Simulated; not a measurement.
# Ta3Ru: compression at zero temperature

An exercise on one series of results from a longer session: the logs are not shown, and one member is left open.

Program: an electronic-structure code. Level of theory: DFT r2SCAN, scalar-relativistic, plane waves, PAW. These are calculated values, not measurements.

1 further run of the same task is left out (set aside as unsound or not needed).

## The system as given

The structure is cubic, space group Fm-3m (No. 225). The conventional cell has a = 6.429 Å, b = 6.429 Å, c = 6.429 Å, α = 90.00°, β = 90.00°, γ = 90.00°. Ta (site symmetry -43m) has 4 Ta at 2.78 Å and 4 Ru at 2.78 Å as nearest neighbours. Ta (site symmetry m-3m) has 8 Ta at 2.78 Å as nearest neighbours. Ru (site symmetry m-3m) has 8 Ta at 2.78 Å as nearest neighbours.

As a file:

```cif
data_structure
_symmetry_space_group_name_H-M 'Fm-3m'
_symmetry_Int_Tables_number 225
_cell_length_a 6.4290
_cell_length_b 6.4290
_cell_length_c 6.4290
_cell_angle_alpha 90.000
_cell_angle_beta 90.000
_cell_angle_gamma 90.000
_cell_volume 265.73
loop_
_atom_site_label
_atom_site_type_symbol
_atom_site_symmetry_multiplicity
_atom_site_Wyckoff_symbol
_atom_site_fract_x
_atom_site_fract_y
_atom_site_fract_z
_atom_site_occupancy
Ta1 Ta 8 c 0.25000 0.75000 0.75000 1
Ta2 Ta 4 b 0.50000 0.00000 0.00000 1
Ru1 Ru 4 a 0.00000 0.00000 0.00000 1
```

It goes back to an entry of the Materials Project, which need not be the stable form.

It is the result of an earlier relaxation at this level (volume 16.61 Å³/atom; gap on the mesh: none (metal)).

Set-up of the first run:

Input file input.yaml:

```yaml
crystal:
  lattice:
    - [0.0, 3.2350444771, 3.2350444771]
    - [3.2350444771, 0.0, 3.2350444771]
    - [3.2350444771, 3.2350444771, 0.0]
  atoms:
    - { symbol: Ta, position: [0.25, 0.25, 0.25] }
    - { symbol: Ta, position: [0.75, 0.75, 0.75] }
    - { symbol: Ta, position: [0.5, 0.5, 0.5] }
    - { symbol: Ru, position: [0.0, 0.0, 0.0] }
basis:
  ecutwfc: 500
kpoints:
  mp_grid: { grid: [12, 12, 12] }
hamiltonian:
  xc: r2scan
scf:
  occupations: { method: gaussian, width: 0.1 }
output:
  forces: true
  stress: true
  eigenvalues: true
relax:
  adjacent_minimum: "off"
  f_tol: 0.008
  max_steps: 50
  cell: { stress_tol: 0.08, p_target: -2.0 }
```

On the command line:

```console
> dft run input.yaml --threads 1 --pin off --max-ram 2560MiB --backend cpu --events-out ev --progress --plain --runs-dir out
```

Among the steps run: Relaxing at -2 GPa; Relaxing at 2 GPa; Relaxing at 5 GPa; 10 GPa; Target pressure 20 GPa; Relaxing at 40 GPa.

One of the session's tables, all rows but one given; the rest of the session is left out.

| P (GPa) | V (Å³/atom) | a (Å) | b (Å) | c (Å) | ΔH (eV/atom) |
| --- | --- | --- | --- | --- | --- |
| -2 | 16.75 | 4.559 | 4.559 | 4.559 | -0.208 |
| 0 | 16.61 | 4.546 | 4.546 | 4.546 | 0.000 |
| 2 | 16.47 | 4.533 | 4.533 | 4.533 | 0.206 |
| 5 | 16.27 | 4.515 | 4.515 | 4.515 | 0.513 |
| 10 | ? | ? | ? | ? | ? |
| 20 | 15.44 | 4.437 | 4.437 | 4.437 | 1.996 |
| 40 | 14.60 | 4.354 | 4.354 | 4.354 | 3.868 |

**Question.** Estimate the row for P (GPa) = 10.

Worked estimate for «V (Å³/atom)». A straight line through the neighbours (5, 16.27) and (20, 15.44) gives 16.27 + (15.44 − 16.27) × (10 − 5) / (20 − 5) = 15.99; a parabola fitted to 4 rows on both sides gives 15.98.

The run gave: V (Å³/atom): 15.97; a (Å): 4.487; b (Å): 4.487; c (Å): 4.487; ΔH (eV/atom): 1.016. In «V (Å³/atom)» the line misses by +0.02 and the parabola by +0.01.

ΔH is E + PV over the energy at zero pressure; a, b and c are the vectors of the computed cell. 

To keep in mind: Other structures may take over in this range; these runs cannot find them. The runs treat Ta without spin-orbit coupling.

Timing: 7 timed runs behind this (inputs of 4 atoms) took 55 s to 2 min of wall time each (median 84 s), on one thread of Arm Neoverse V1 or Arm Neoverse V2. Of these: r2SCAN cell relaxation, 72 s. The hosts were shared, and the program was a development build.
